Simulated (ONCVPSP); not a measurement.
**Francium: generating and testing an ONCV potential**

Aim: build the potential from the settings below, then test how well it stands in for the atom: other configurations, scattering, ghost states and the plane-wave cutoff that it needs.

The numbers are computed with ONCVPSP 4.0.1.1 (patched build) (PBE, scalar-relativistic, spin-unpolarised reference atom).

**1. The atom and the settings**

Typed settings, in words:

| Property | Result |
| --- | --- |
| element | francium (Fr, Z = 87) |
| type | optimised norm-conserving Vanderbilt (ONCV) |
| frozen core | [Xe] 4f14 5d10 |
| valence charge | 9 |
| reference configuration | 6s2 6p6 7s1 |
| partial waves | 6s+7s: rc 3.20 bohr, ncon 3, nbas 7, qcut 4.8 1/bohr, 2 projectors; 6p: rc 3.20 bohr, ncon 4, nbas 9, qcut 3.4 1/bohr, 3 projectors, debl 1.7 Ha; d scattering state at 0.41 Ha: rc 3.00 bohr, ncon 4, nbas 7, qcut 2.7 1/bohr, 1 projector |
| local potential | polynomial inside 2.15 bohr (lpopt 5, dvloc0 3 Ha) |
| core correction | Teter function, fcfact 4.25, rcfact 1.7 |

An earlier all-electron run gives the scale for the radii.

All-electron outer shells of the reference configuration (PBE, scalar-relativistic, ld1.x):

```csv
shell,level (eV),outermost node (bohr),outermost maximum (bohr)
6s,-28.45,0.88,1.58
6p,-12.21,1.01,1.93
7s,-2.17,2.12,4.58
7p,-0.61,2.81,7.00
6d,-0.22,1.29,4.81
```

**2. Generating the potential**

Contents of Fr.dat:

```
# ATOM AND REFERENCE CONFIGURATION
# atsym  z   nc   nv     iexc    psfile
  Fr 87.00   13    3        4      upf
#
#   n    l    f
    1    0    2.00
    2    0    2.00
    2    1    6.00
    3    0    2.00
    3    1    6.00
    3    2   10.00
    4    0    2.00
    4    1    6.00
    4    2   10.00
    4    3   14.00
    5    0    2.00
    5    1    6.00
    5    2   10.00
    6    0    2.00
    6    1    6.00
    7    0    1.00
#
# PSEUDOPOTENTIAL AND OPTIMIZATION
# lmax
    2
#
#   l,   rc,      ep,       ncon, nbas, qcut
    0    3.20    0.00    3    7    4.80
    1    3.20    0.00    4    9    3.40
    2    3.00    0.41    4    7    2.70
#
# LOCAL POTENTIAL
# lloc, lpopt,  rc(5),   dvloc0
    4    5    2.15    3.00
#
# VANDERBILT-KLEINMAN-BYLANDER PROJECTORs
# l, nproj, debl
    0    2    0.60
    1    3    1.70
    2    1    0.50
#
# MODEL CORE CHARGE
# icmod, fcfact, rcfact
    3    4.25    1.70
#
# LOG DERIVATIVE ANALYSIS
# epsh1, epsh2, depsh
   -3.00    5.00    0.02
#
# OUTPUT GRID
# rlmax, drl
    6.00    0.01
#
# TEST CONFIGURATIONS
# ncnf
    4
# nvcnf
#   n    l    f
    3
    6    0    2.00
    6    1    6.00
    7    0    0.00
#
    3
    6    0    2.00
    6    1    6.00
    7    0    0.50
#
    4
    6    0    2.00
    6    1    6.00
    7    0    0.00
    7    1    1.00
#
    3
    6    0    2.00
    6    1    5.00
    7    0    1.00
#
```

On the command line:

```sh
$ oncvpsp.x < Fr.dat > Fr.out
```

Output in Fr.out (without the consistency checks and plot data):

```text
ONCVPSP  (Optimized Norm-Conservinng Vanderbilt PSeudopotential)
scalar-relativistic version 4.0.1.1, modified

#   n    l    f        energy (Ha)
    1    0    2.00    -3.7271287E+03
    2    0    2.00    -6.8182246E+02
    2    1    6.00    -5.7606115E+02
    3    0    2.00    -1.6818515E+02
    3    1    6.00    -1.3839293E+02
    3    2   10.00    -1.1038571E+02
    4    0    2.00    -4.0691539E+01
    4    1    6.00    -3.0945180E+01
    4    2   10.00    -2.0409460E+01
    4    3   14.00    -8.9731875E+00
    5    0    2.00    -8.1504675E+00
    5    1    6.00    -5.2751474E+00
    5    2   10.00    -2.1175010E+00
    6    0    2.00    -1.0457281E+00
    6    1    6.00    -4.4863360E-01
    7    0    1.00    -7.9727382E-02

Reference configufation results
  iterations    25
  all-electron total energy (Ha)   -2.42585996D+04

Begin loop to  construct optimized pseudo wave functions
and semi-local pseudopoentials for all angular momenta

Calculating optimized projector #   1

 for l=   0

    Fraction of norm inside rc  0.980712
    Optimizing pswf for qcut=   4.81 a_B^-1,  ecut=  11.55 Ha
    Residual kinetic energy error=  1.12D-08 Ha

    Energy error per electron        Cutoff
         Ha          eV             Ha
         0.01000     0.27211        3.96
         0.00100     0.02721        6.16
         0.00010     0.00272        7.68
         0.00001     0.00027        8.85

Calculating optimized projector #   2

 for l=   0

    Fraction of norm inside rc  0.088645
    Optimizing pswf for qcut=   4.81 a_B^-1,  ecut=  11.55 Ha
    Residual kinetic energy error=  4.47D-09 Ha

    Energy error per electron        Cutoff
         Ha          eV             Ha
         0.01000     0.27211        1.41
         0.00100     0.02721        5.04
         0.00010     0.00272        6.93
         0.00001     0.00027        8.41

   Wellstate for l =  1  n =  8
     eigenvalue =   1.2514
     asymptotic potential =   1.7514
     half-point radius =  5.0604

   Wellstate for l =  1  n = 10
     eigenvalue =   2.9514
     asymptotic potential =   3.4514
     half-point radius =  5.7808

Calculating optimized projector #   1

 for l=   1

    Fraction of norm inside rc  0.881401
    Optimizing pswf for qcut=   3.40 a_B^-1,  ecut=   5.76 Ha
    Residual kinetic energy error=  4.69D-06 Ha

    Energy error per electron        Cutoff
         Ha          eV             Ha
         0.01000     0.27211        2.30
         0.00100     0.02721        3.20
         0.00010     0.00272        3.80
         0.00001     0.00027        4.46

Calculating optimized projector #   2

 for l=   1

    Fraction of norm inside rc  0.294062
    Optimizing pswf for qcut=   3.40 a_B^-1,  ecut=   5.76 Ha
    Residual kinetic energy error=  1.20D-04 Ha

    Energy error per electron        Cutoff
         Ha          eV             Ha
         0.01000     0.27211        2.99
         0.00100     0.02721        4.50
         0.00010     0.00272        6.06
         0.00001     0.00027       31.27

Calculating optimized projector #   3

 for l=   1

    Fraction of norm inside rc  0.142851
    Optimizing pswf for qcut=   3.40 a_B^-1,  ecut=   5.76 Ha
    Residual kinetic energy error=  9.82D-03 Ha

    Energy error per electron        Cutoff
         Ha          eV             Ha
         0.01000     0.27211        5.32
         0.00100     0.02721        8.47
         0.00010     0.00272       33.01
         0.00001     0.00027       41.45

   Wellstate for l =  2  n =  7
     eigenvalue =   0.4100
     asymptotic potential =   0.9100
     half-point radius =  7.1521

Calculating optimized projector #   1

 for l=   2

    Fraction of norm inside rc  0.254098
    Optimizing pswf for qcut=   2.71 a_B^-1,  ecut=   3.66 Ha
    Residual kinetic energy error=  1.82D-04 Ha

    Energy error per electron        Cutoff
         Ha          eV             Ha
         0.01000     0.27211        2.17
         0.00100     0.02721        3.09
         0.00010     0.00272        4.27
         0.00001     0.00027       13.21

Construct Vanderbilt / Kleinmman-Bylander projectors

B matrix Hermiticity error, ll=   0
   1   2    5.2464E-05

  Orthonormal projector coefficients  1.7097E+00 -4.4156E-01

B matrix Hermiticity error, ll=   1
   1   2   -1.3236E-04
   1   3   -1.9371E-04
   2   3   -1.1316E-04

  Orthonormal projector coefficients  1.8353E+00  4.8038E-01 -2.9259E-01

Model core correction analysis
  based on d2Exc/dn_idn_j

d2excae - all-electron derivatives

   -2.253826D-02   -1.739006D-02   -1.275513D-03
   -1.738994D-02   -1.953333D-02   -3.467677D-03
   -1.274620D-03   -3.463454D-03   -2.875769D-02

d2excps - pseudofunction derivatives with no core correction

   -3.499503D-02   -2.244462D-02   -2.174709D-03
   -2.244594D-02   -2.129029D-02   -3.873449D-03
   -2.174318D-03   -3.869230D-03   -2.886538D-02

rms 2nd derivative error    4.845714E-03

rmatch, rhocmatch    1.5369    1.6908

Teter function model core charge with specified parameters

d2excps - pseudofunction derivatives with core correction

   -1.758423D-02   -1.306964D-02   -1.265946D-03
   -1.306961D-02   -1.413914D-02   -3.231703D-03
   -1.265178D-03   -3.227454D-03   -2.801873D-02

rms 2nd derivative error    3.190762E-03

Pseudoatom total energy  -19.924733

Diagnostic tests using Vanderbilt-Kleinman-Bylander pseudopotentials
  1 or more projectors used as specified by nproj input data

   l    rcore       rmatch      e in        delta e   norm test  slope test

   0   3.2076288   3.3050194  -1.0457281  -0.0000001   1.0001113   1.0001040
   0   3.2076288   3.3050194  -0.0797274   0.0000005   1.0000140   1.0000036

   1   3.2076288   3.3050194  -0.4486336  -0.0000001   1.0000508   1.0000528
   1   3.2076288   3.3050194   1.2513664   0.0000083   1.0001163   1.0001163
   1   3.2076288   3.3050194   2.9513664   0.0000167   1.0002422   1.0002422

   2   3.0033526   3.0945408   0.4100000   0.0000009   1.0000015   1.0000015

 Testing for bound ghosts
   n   l    E NL Schr. Eq   E Basis Diag.   E Cutoff

   1   0       -1.045728       -1.045665     18.60
   2   0       -0.079727       -0.069650     18.60

   2   1       -0.448634       -0.448631     48.71

   3   2       -0.008508        0.013975     20.70

 Testing for highly-localized positive-energy ghosts
       l    <radius>/rc     E Basis Diag.   E Cutoff

Test configuration 0

   n   l     f        eae           eps        diff
   1   0  2.0000-3727.12866020
   2   0  2.0000 -681.82246251
   2   1  6.0000 -576.06114820
   3   0  2.0000 -168.18515106
   3   1  6.0000 -138.39292918
   3   2 10.0000 -110.38571366
   4   0  2.0000  -40.69153879
   4   1  6.0000  -30.94518012
   4   2 10.0000  -20.40946043
   4   3 14.0000   -8.97318746
   5   0  2.0000   -8.15046751
   5   1  6.0000   -5.27514736
   5   2 10.0000   -2.11750101
   6   0  2.0000   -1.04572810   -1.04572817   -6.83D-08
   6   1  6.0000   -0.44863360   -0.44863370   -9.77D-08
   7   0  1.0000   -0.07972738   -0.07972685    5.28D-07

    Total energies and differences
      AE_ref= -2.42585996D+04  AE_tst= -2.42585996D+04  dif=  0.00D+00
      PS_ref= -1.99247327D+01  PS_tst= -1.99247327D+01  dif= -9.24D-14
      PSP excitation error=  9.24D-14

Test configuration 1

   n   l     f        eae           eps        diff
   1   0  2.0000-3727.32409134
   2   0  2.0000 -682.01783622
   2   1  6.0000 -576.25650501
   3   0  2.0000 -168.38054762
   3   1  6.0000 -138.58832229
   3   2 10.0000 -110.58110836
   4   0  2.0000  -40.88690573
   4   1  6.0000  -31.14053488
   4   2 10.0000  -20.60480503
   4   3 14.0000   -9.16852902
   5   0  2.0000   -8.34564629
   5   1  6.0000   -5.47022407
   5   2 10.0000   -2.31235274
   6   0  2.0000   -1.23991364   -1.24079050   -8.77D-04
   6   1  6.0000   -0.63997185   -0.64068158   -7.10D-04

    Total energies and differences
      AE_ref= -2.42585996D+04  AE_tst= -2.42584513D+04  dif=  1.48D-01
      PS_ref= -1.99247327D+01  PS_tst= -1.97760049D+01  dif=  1.49D-01
      PSP excitation error= -4.38D-04

Test configuration 2

   n   l     f        eae           eps        diff
   1   0  2.0000-3727.22023978
   2   0  2.0000 -681.91402233
   2   1  6.0000 -576.15270152
   3   0  2.0000 -168.27672063
   3   1  6.0000 -138.48449747
   3   2 10.0000 -110.47728251
   4   0  2.0000  -40.78309841
   4   1  6.0000  -31.03673531
   4   2 10.0000  -20.50101194
   4   3 14.0000   -9.06473795
   5   0  2.0000   -8.24195977
   5   1  6.0000   -5.36660207
   5   2 10.0000   -2.20887286
   6   0  2.0000   -1.13689705   -1.13708406   -1.87D-04
   6   1  6.0000   -0.53878084   -0.53890385   -1.23D-04
   7   0  0.5000   -0.14720391   -0.14753734   -3.33D-04

    Total energies and differences
      AE_ref= -2.42585996D+04  AE_tst= -2.42585432D+04  dif=  5.64D-02
      PS_ref= -1.99247327D+01  PS_tst= -1.98683000D+01  dif=  5.64D-02
      PSP excitation error= -6.79D-05

Test configuration 3

   n   l     f        eae           eps        diff
   1   0  2.0000-3727.18342859
   2   0  2.0000 -681.87724762
   2   1  6.0000 -576.11591103
   3   0  2.0000 -168.24000207
   3   1  6.0000 -138.44777689
   3   2 10.0000 -110.44056201
   4   0  2.0000  -40.74639883
   4   1  6.0000  -31.00003314
   4   2 10.0000  -20.46430839
   4   3 14.0000   -9.02803675
   5   0  2.0000   -8.20525668
   5   1  6.0000   -5.32986885
   5   2 10.0000   -2.17209042
   6   0  2.0000   -1.10025490   -1.10070900   -4.54D-04
   6   1  6.0000   -0.50129179   -0.50164100   -3.49D-04
   7   1  1.0000   -0.04676825   -0.04678790   -1.96D-05

    Total energies and differences
      AE_ref= -2.42585996D+04  AE_tst= -2.42585406D+04  dif=  5.90D-02
      PS_ref= -1.99247327D+01  PS_tst= -1.98654010D+01  dif=  5.93D-02
      PSP excitation error= -2.88D-04

Test configuration 4

   n   l     f        eae           eps        diff
   1   0  2.0000-3727.49041775
   2   0  2.0000 -682.18252197
   2   1  6.0000 -576.42135094
   3   0  2.0000 -168.54429080
   3   1  6.0000 -138.75207274
   3   2 10.0000 -110.74485812
   4   0  2.0000  -41.04993764
   4   1  6.0000  -31.30348737
   4   2 10.0000  -20.76766725
   4   3 14.0000   -9.33129964
   5   0  2.0000   -8.50651847
   5   1  6.0000   -5.63060995
   5   2 10.0000   -2.47087189
   6   0  2.0000   -1.37704503   -1.38248238   -5.44D-03
   6   1  5.0000   -0.75579849   -0.76118227   -5.38D-03
   7   0  1.0000   -0.27425535   -0.27445353   -1.98D-04

    Total energies and differences
      AE_ref= -2.42585996D+04  AE_tst= -2.42580015D+04  dif=  5.98D-01
      PS_ref= -1.99247327D+01  PS_tst= -1.93237626D+01  dif=  6.01D-01
      PSP excitation error= -2.82D-03
```

Wall time 4.5 s (1 thread of Intel Xeon 6975P-C, shared host).

Partial waves on a coarse radial grid (AE all-electron, PS pseudo):

```csv
r (bohr),6p AE,6p PS,6s AE,6s PS
0.160,-0.0881,0.0132,-0.0961,0.0918
0.320,0.2374,0.0517,0.2618,0.1874
0.480,-0.1387,0.1125,-0.3069,0.2888
0.640,-0.3807,0.1909,-0.4734,0.3951
0.800,-0.3139,0.2806,-0.2009,0.5025
0.960,-0.0804,0.3749,0.2003,0.6041
1.120,0.1856,0.4671,0.5416,0.6919
1.280,0.4150,0.5512,0.7643,0.7585
1.440,0.5846,0.6222,0.8748,0.7980
1.600,0.6946,0.6763,0.9001,0.8081
1.760,0.7538,0.7114,0.8684,0.7897
1.920,0.7733,0.7270,0.8026,0.7468
2.080,0.7635,0.7242,0.7196,0.6855
2.240,0.7337,0.7055,0.6310,0.6130
2.400,0.6910,0.6738,0.5440,0.5360
2.560,0.6409,0.6323,0.4629,0.4600
2.720,0.5874,0.5841,0.3898,0.3891
2.880,0.5333,0.5325,0.3255,0.3254
3.040,0.4806,0.4805,0.2701,0.2701
3.200,0.4305,0.4305,0.2229,0.2228
3.360,0.3838,0.3837,0.1831,0.1831
3.520,0.3407,0.3407,0.1498,0.1498
3.680,0.3016,0.3016,0.1223,0.1222
3.840,0.2662,0.2662,0.0995,0.0995
4.000,0.2344,0.2344,0.0808,0.0808
4.160,0.2060,0.2060,0.0655,0.0655
```

Densities times 4π (e/bohr³); a dash where the program caps the true core:

```csv
r (bohr),pseudo valence,true core,model core
0.160,0.7249,–,7.101
0.480,1.082,–,6.457
0.800,1.558,–,5.328
1.120,1.834,–,3.976
1.440,1.75,2.721,2.667
1.760,1.387,0.5665,1.592
2.080,0.9446,0.1195,0.8345
2.400,0.5749,0.02565,0.3755
2.720,0.3246,0.005594,0.1399
3.040,0.1766,0.001236,0.04036
3.360,0.09727,0.000277,0.007758
3.680,0.05612,6.273e-05,0.0005826
4.000,0.03452,1.436e-05,2.307e-05
```

**3. The configuration tests of the same run**

The tests as a table, with energies relative to 6s2 6p6 7s1.

| valence configuration | charge | ΔE all-electron (eV) | error AE − PS (meV) |
| --- | --- | --- | --- |
| 6s2 6p6 7s0 | +1 | 4.035 | -12 |
| 6s2 6p6 7s0.5 | +0.5 | 1.534 | -1.8 |
| 6s2 6p6 7s0 7p1 | 0 | 1.607 | -7.8 |
| 6s2 6p5 7s1 | +1 | 16.276 | -77 |

**4. Scattering by logarithmic derivatives**

Taken from the files of the generation run. The phase is arctan(r·R′/R) of the radial function R, unwrapped, with energies in Ha. A pole is an energy at which the radial function vanishes at the test radius. The pseudo phase is shifted by a multiple of π to meet the all-electron one at the reference energy. Levels narrower than the energy grid can be missing from the poles. The last column is the largest difference on the grid between −0.5 and +0.5 Ha.

| channel | radius (bohr) | reference (Ha) | poles AE | poles PS | window around the reference with phases within 0.05 rad (Ha) | largest difference near zero (rad) |
| --- | --- | --- | --- | --- | --- | --- |
| s | 3.25 | -0.08 | -0.99, 1.46 | -0.99, 1.42, 3.59 | below 2.1 | 0.001 |
| p | 3.25 | -0.45 | -0.26, 2.23 | -0.26, 2.23 | below 3.8 | 0.001 |
| d | 3.04 | 0.41 | -2.10, 0.89, 4.10 | 0.88, 3.37 | -2.1 to 1.5 | 0.030 |

Phases (rad) along the scan:

```csv
E (Ha),d AE,d PS,p AE,p PS
-2.98,1.411,-1.731,1.417,1.417
-2.54,1.393,-1.747,1.399,1.399
-2.10,-1.717,-1.770,1.374,1.374
-1.66,-1.799,-1.803,1.333,1.333
-1.22,-1.854,-1.858,1.249,1.248
-0.78,-1.965,-1.972,0.856,0.856
-0.34,-2.342,-2.360,-1.483,-1.483
0.10,-4.008,-4.016,-1.806,-1.806
0.54,-4.572,-4.573,-2.409,-2.411
0.98,-4.738,-4.745,-4.215,-4.215
1.42,-4.874,-4.915,-4.548,-4.548
1.86,-5.192,-5.765,-4.656,-4.656
2.30,-7.048,-7.549,-4.722,-4.722
2.74,-7.619,-7.748,-4.783,-4.783
3.18,-7.745,-7.828,-4.877,-4.877
3.62,-7.807,-7.886,-5.199,-5.208
4.06,-7.850,-7.955,-7.277,-7.329
4.50,-7.890,-8.101,-7.669,-7.691
4.94,-7.937,-9.306,-7.761,-7.785
```

**5. Plane-wave cutoff and ghosts**

Read off the output, the cutoffs (Ha) at which the residual kinetic energy of the hardest occupied pseudo-wave falls to 1 and 0.1 mHa per electron: 6.2 Ha and 7.7 Ha.

The program's own ghost test: no bound ghost flagged; no localised positive-energy state flagged.

Cutoff (Ha) at which the first wave of each channel reaches a given error (Ha per electron):

```
  error    s    p     d
1.0e-02  4.0  2.3   2.2
3.2e-03  5.1  2.7   2.6
1.0e-03  6.2  3.2   3.1
3.2e-04  6.9  3.5   3.7
1.0e-04  7.7  3.8   4.3
3.2e-05  8.3  4.1   6.7
1.0e-05  8.8  4.5  13.2
```

**6. Results**

| quantity | value |
| --- | --- |
| cutoffs for 1 and 0.1 mHa per electron, occupied waves | 6.2 Ha and 7.7 Ha |
| bound ghosts | none found |
| GHOST(+) flags | none at low energy |
| largest test error (AE − PS) | -77 meV, for 6s2 6p5 7s1 |
| largest phase difference near zero energy, channels read | 0.030 rad |
| rms error of d²Exc/dn², without and with the model core | 4.85 and 3.19 mHa |

What this shows: The worst unpolarised test, 6s2 6p5 7s1, is off by 77 meV on 16.3 eV; by total energies transferability rates as fair. It counts as soft on the atom at that tolerance, with 6.2 Ha needed at the looser tolerance. At the looser tolerance the 6s wave is the slowest; 7s needs 5 Ha. No bound ghost shows below the valence levels. Near zero energy the phases of the channels with partial waves agree within 0.030 rad. These are tests on the free atom; a crystal test is still owed.
